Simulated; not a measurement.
# CsI (P6_3/mmc, relaxed from the wurtzite prototype): testing the settings of Wannier runs

Which of these Wannier inputs for CsI (P6_3/mmc, relaxed from the wurtzite prototype) end well? Each is run as it stands.

Computed with an electronic-structure code (plane waves, PAW; the settings change from run to run, as each input shows, unless a step's input says otherwise).

6 further runs of the same task are left out: 6 that didn't finish. Runs told in other sessions of the task aren't counted.

## (1) The structure to begin with

It takes space group P6_3/mmc (No. 194, hexagonal). The conventional cell has a = 6.633 Å, b = 6.633 Å, c = 7.727 Å, α = 90.00°, β = 90.00°, γ = 120.00°. Cs (site symmetry -6m2) is surrounded by 5 I at 3.83 to 3.86 Å. I (site symmetry -6m2) has 5 Cs at 3.83 to 3.86 Å in its first shell of neighbours.

As a file:

```cif
data_structure
_symmetry_space_group_name_H-M 'P6_3/mmc'
_symmetry_Int_Tables_number 194
_cell_length_a 6.6334
_cell_length_b 6.6334
_cell_length_c 7.7269
_cell_angle_alpha 90.000
_cell_angle_beta 90.000
_cell_angle_gamma 120.000
_cell_volume 294.44
loop_
_atom_site_label
_atom_site_type_symbol
_atom_site_symmetry_multiplicity
_atom_site_Wyckoff_symbol
_atom_site_fract_x
_atom_site_fract_y
_atom_site_fract_z
_atom_site_occupancy
Cs1 Cs 2 d 0.33333 0.66667 0.75000 1
I1 I 2 c 0.33333 0.66667 0.25000 1
```

Cell and atoms come from an earlier r2SCAN relaxation. No run includes spin-orbit coupling, which matters for Cs, I.

## (2) Run 1

Input file input.yaml:

```yaml
crystal:
  lattice:
    - [6.6333774033, 0.0, 0.0]
    - [-3.3166887016, 5.7446733441, 0.0]
    - [0.0, 0.0, 7.7268520837]
  atoms:
    - { symbol: Cs, position: [0.3333333333, 0.6666666667, -0.0624872182] }
    - { symbol: Cs, position: [0.6666666667, 0.3333333333, 0.4375127818] }
    - { symbol: I, position: [0.3333333333, 0.6666666667, 0.4374872182] }
    - { symbol: I, position: [0.6666666667, 0.3333333333, 0.9374872182] }
kpoints:
  mp_grid: { grid: [6, 6, 4] }
  band_path:
    path:
      - [[0.0, 0.0, 0.0], [0.5, 5.129255170626e-17, -3.792498658789e-37], [0.3333333333333, 0.3333333333333, -5.23819098031e-37], [0.0, 0.0, 0.0], [-9.546415971889e-54, -7.810071384583e-55, 0.5], [0.5, 5.129255170626e-17, 0.5], [0.3333333333333, 0.3333333333333, 0.5], [-9.546415971889e-54, -7.810071384583e-55, 0.5]]
      - [[0.5, 5.129255170626e-17, 0.5], [0.5, 5.129255170626e-17, -3.792498658789e-37]]
      - [[0.3333333333333, 0.3333333333333, 0.5], [0.3333333333333, 0.3333333333333, -5.23819098031e-37]]
    npoints: 10
hamiltonian:
  xc: pbe
scf:
  occupations: { method: fixed }
  n_extra_bands: 6
output:
  forces: false
  stress: false
  eigenvalues: true
  wannier:
    kmesh: [3, 3, 2]
    projections: [{ species: I, l: s, shell: 5 }, { species: I, l: p, shell: 5 }]
    minimise: true
    write_hr: true
    conv_tol: 1.0e-08
    max_iter: 3000
```

Launch:

```console
$ dft run input.yaml --threads 4 --pin off --max-ram 3686MiB --backend cpu --events-out ev --progress --plain --runs-dir out
```

The log of the run:

```text
Error: inconsistent input (output.wannier, hamiltonian.pseudopotentials): output.wannier: this run holds the 12 operations that detection took, and crystal.atoms[].position lies near others that were not taken. On PAW files bands that the crystal's symmetry makes degenerate can then part by more than the end of the set can be checked for, and the set is refused — if the symmetric sites are meant (of a frozen-density pass: in the run whose state it reads), write each position of crystal.atoms that the symmetry fixes as a fraction (1/3) or to more decimals, or raise crystal.symmetry.tolerance (where the deck also draws the warning structure_left_as_typed, near_symmetry_operation_missed_by_atoms or symmetry_narrowed_to_a_group, go by the way out that it names instead; else the others lie within 1e-3); or set crystal.symmetry: { detect: false, analysis: as_solved } (a key that needs symmetry detection or time reversal refuses this as the deck is read), under which the count is checked by the level width alone
```

Wall time 0.06 s (4 threads of Arm Neoverse V1, shared host); peak memory 0.1 GiB.

The program refused the input. The last message names the cause.

## (3) Run 2

Changes to input.yaml since step 2:

```diff
@@ -22,3 +22,3 @@
   occupations: { method: fixed }
-  n_extra_bands: 6
+  n_extra_bands: 8
 output:
@@ -28,4 +28,4 @@
   wannier:
-    kmesh: [3, 3, 2]
-    projections: [{ species: I, l: s, shell: 5 }, { species: I, l: p, shell: 5 }]
+    kmesh: [6, 6, 2]
+    projections: [{ species: Cs, l: s, shell: 6 }, { species: I, l: p, shell: 5 }]
     minimise: true
@@ -34 +34,2 @@
     max_iter: 3000
+    disentanglement: { window: [-9.55, 16.19], frozen_window: [-6.05, 4.99] }
```

Launch:

```console
$ dft run input.yaml --threads 4 --pin off --max-ram 3686MiB --backend cpu --events-out ev --progress --plain --runs-dir out
```

The log of the run:

```text
Error: inconsistent input (output.wannier, hamiltonian.pseudopotentials): output.wannier: this run holds the 12 operations that detection took, and crystal.atoms[].position lies near others that were not taken. On PAW files bands that the crystal's symmetry makes degenerate can then part by more than the end of the set can be checked for, and the set is refused — if the symmetric sites are meant (of a frozen-density pass: in the run whose state it reads), write each position of crystal.atoms that the symmetry fixes as a fraction (1/3) or to more decimals, or raise crystal.symmetry.tolerance (where the deck also draws the warning structure_left_as_typed, near_symmetry_operation_missed_by_atoms or symmetry_narrowed_to_a_group, go by the way out that it names instead; else the others lie within 1e-3); or set crystal.symmetry: { detect: false, analysis: as_solved } (a key that needs symmetry detection or time reversal refuses this as the deck is read), under which the count is checked by the level width alone
```

It took 0.06 s on 4 threads of Arm Neoverse V1, shared host; peak memory 0.1 GiB.

Refused before any calculation. The last message names the cause.

## (4) Run 3

Changes to input.yaml since step 3:

```diff
@@ -19,6 +19,6 @@
 hamiltonian:
-  xc: pbe
+  xc: r2scan
 scf:
   occupations: { method: fixed }
-  n_extra_bands: 8
+  n_extra_bands: 6
 output:
@@ -29,3 +29,3 @@
     kmesh: [6, 6, 2]
-    projections: [{ species: Cs, l: s, shell: 6 }, { species: I, l: p, shell: 5 }]
+    projections: [{ species: I, l: s, shell: 5 }, { species: I, l: p, shell: 5 }]
     minimise: true
@@ -34,2 +34 @@
     max_iter: 3000
-    disentanglement: { window: [-9.55, 16.19], frozen_window: [-6.05, 4.99] }
```

Launch:

```console
$ dft run input.yaml --threads 4 --pin off --max-ram 3686MiB --backend cpu --events-out ev --progress --plain --runs-dir out
```

The log of the run:

```text
Error: inconsistent input (output.wannier, hamiltonian.pseudopotentials): output.wannier: this run holds the 12 operations that detection took, and crystal.atoms[].position lies near others that were not taken. On PAW files bands that the crystal's symmetry makes degenerate can then part by more than the end of the set can be checked for, and the set is refused — if the symmetric sites are meant (of a frozen-density pass: in the run whose state it reads), write each position of crystal.atoms that the symmetry fixes as a fraction (1/3) or to more decimals, or raise crystal.symmetry.tolerance (where the deck also draws the warning structure_left_as_typed, near_symmetry_operation_missed_by_atoms or symmetry_narrowed_to_a_group, go by the way out that it names instead; else the others lie within 1e-3); or set crystal.symmetry: { detect: false, analysis: as_solved } (a key that needs symmetry detection or time reversal refuses this as the deck is read), under which the count is checked by the level width alone
```

It took 0.16 s on 4 threads of Arm Neoverse V1, shared host; peak memory 0.11 GiB.

The program refused the input. The last message names the cause.

## (5) Run 4

Changes to input.yaml since step 4:

```diff
@@ -29,3 +29,3 @@
     kmesh: [6, 6, 2]
-    projections: [{ species: I, l: s, shell: 5 }, { species: I, l: p, shell: 5 }]
+    projections: [{ species: I, l: p, shell: 5 }]
     minimise: true
```

Launch:

```console
$ dft run input.yaml --threads 4 --pin off --max-ram 3686MiB --backend cpu --events-out ev --progress --plain --runs-dir out
```

The log of the run:

```text
Error: inconsistent input (output.wannier, hamiltonian.pseudopotentials): output.wannier: this run holds the 12 operations that detection took, and crystal.atoms[].position lies near others that were not taken. On PAW files bands that the crystal's symmetry makes degenerate can then part by more than the end of the set can be checked for, and the set is refused — if the symmetric sites are meant (of a frozen-density pass: in the run whose state it reads), write each position of crystal.atoms that the symmetry fixes as a fraction (1/3) or to more decimals, or raise crystal.symmetry.tolerance (where the deck also draws the warning structure_left_as_typed, near_symmetry_operation_missed_by_atoms or symmetry_narrowed_to_a_group, go by the way out that it names instead; else the others lie within 1e-3); or set crystal.symmetry: { detect: false, analysis: as_solved } (a key that needs symmetry detection or time reversal refuses this as the deck is read), under which the count is checked by the level width alone
```

Wall time 0.16 s (4 threads of Arm Neoverse V1, shared host); peak memory 0.11 GiB.

The program refused the input. The last message names the cause.

## (6) Run 5

Input file input.yaml:

```yaml
crystal:
  lattice:
    - [6.6333774033, 0.0, 0.0]
    - [-3.3166887016, 5.7446733441, 0.0]
    - [0.0, 0.0, 7.7268520837]
  atoms:
    - { symbol: Cs, position: [0.3333333333, 0.6666666667, -0.0624872182] }
    - { symbol: Cs, position: [0.6666666667, 0.3333333333, 0.4375127818] }
    - { symbol: I, position: [0.3333333333, 0.6666666667, 0.4374872182] }
    - { symbol: I, position: [0.6666666667, 0.3333333333, 0.9374872182] }
kpoints:
  mp_grid: { grid: [6, 6, 2] }
  band_path:
    path:
      - [0.0, 0.0, 0.0]
      - [0.5, 0.0, 0.0]
      - [0.3333333333, 0.3333333333, 0.0]
      - [0.0, 0.0, 0.5]
      - [0.5, 0.0, 0.5]
      - [0.3333333333, 0.3333333333, 0.5]
    npoints: 1
hamiltonian:
  xc: hse06
scf:
  occupations: { method: fixed }
  n_extra_bands: 6
output:
  forces: false
  stress: false
  eigenvalues: true
  wannier:
    kmesh: [6, 6, 2]
    projections: [{ species: I, l: s, shell: 5 }, { species: I, l: p, shell: 5 }]
    minimise: true
    write_hr: true
    conv_tol: 1.0e-08
    max_iter: 3000
```

Launch:

```console
$ dft run input.yaml --threads 4 --pin off --max-ram 3686MiB --backend cpu --events-out ev --progress --plain --runs-dir out
```

The log of the run:

```text
Error: inconsistent input (output.wannier, hamiltonian.pseudopotentials): output.wannier: this run holds the 12 operations that detection took, and crystal.atoms[].position lies near others that were not taken. On PAW files bands that the crystal's symmetry makes degenerate can then part by more than the end of the set can be checked for, and the set is refused — if the symmetric sites are meant (of a frozen-density pass: in the run whose state it reads), write each position of crystal.atoms that the symmetry fixes as a fraction (1/3) or to more decimals, or raise crystal.symmetry.tolerance (where the deck also draws the warning structure_left_as_typed, near_symmetry_operation_missed_by_atoms or symmetry_narrowed_to_a_group, go by the way out that it names instead; else the others lie within 1e-3); or set crystal.symmetry: { detect: false, analysis: as_solved } (a key that needs symmetry detection or time reversal refuses this as the deck is read), under which the count is checked by the level width alone
```

It took 0.99 s on 4 threads of Arm Neoverse V1, shared host; peak memory 0.17 GiB.

Refused before any calculation. The last message names the cause.

## (7) Summary

```tsv
run	settings	ended	fault	time
1	PBE, 8 functions, 3×3×2	refused	see the message	0.06 s
2	PBE, 8 functions, 6×6×2, window -9.55 to 16.19 eV, frozen -6.05 to 4.99 eV	refused	see the message	0.06 s
3	r2SCAN, 8 functions, 6×6×2	refused	see the message	0.16 s
4	r2SCAN, 6 functions, 6×6×2	refused	see the message	0.16 s
5	HSE06, 8 functions, 6×6×2	refused	see the message	0.99 s
```

In words: 5 refused. No run passed without a fault or warning, so no result is quoted.
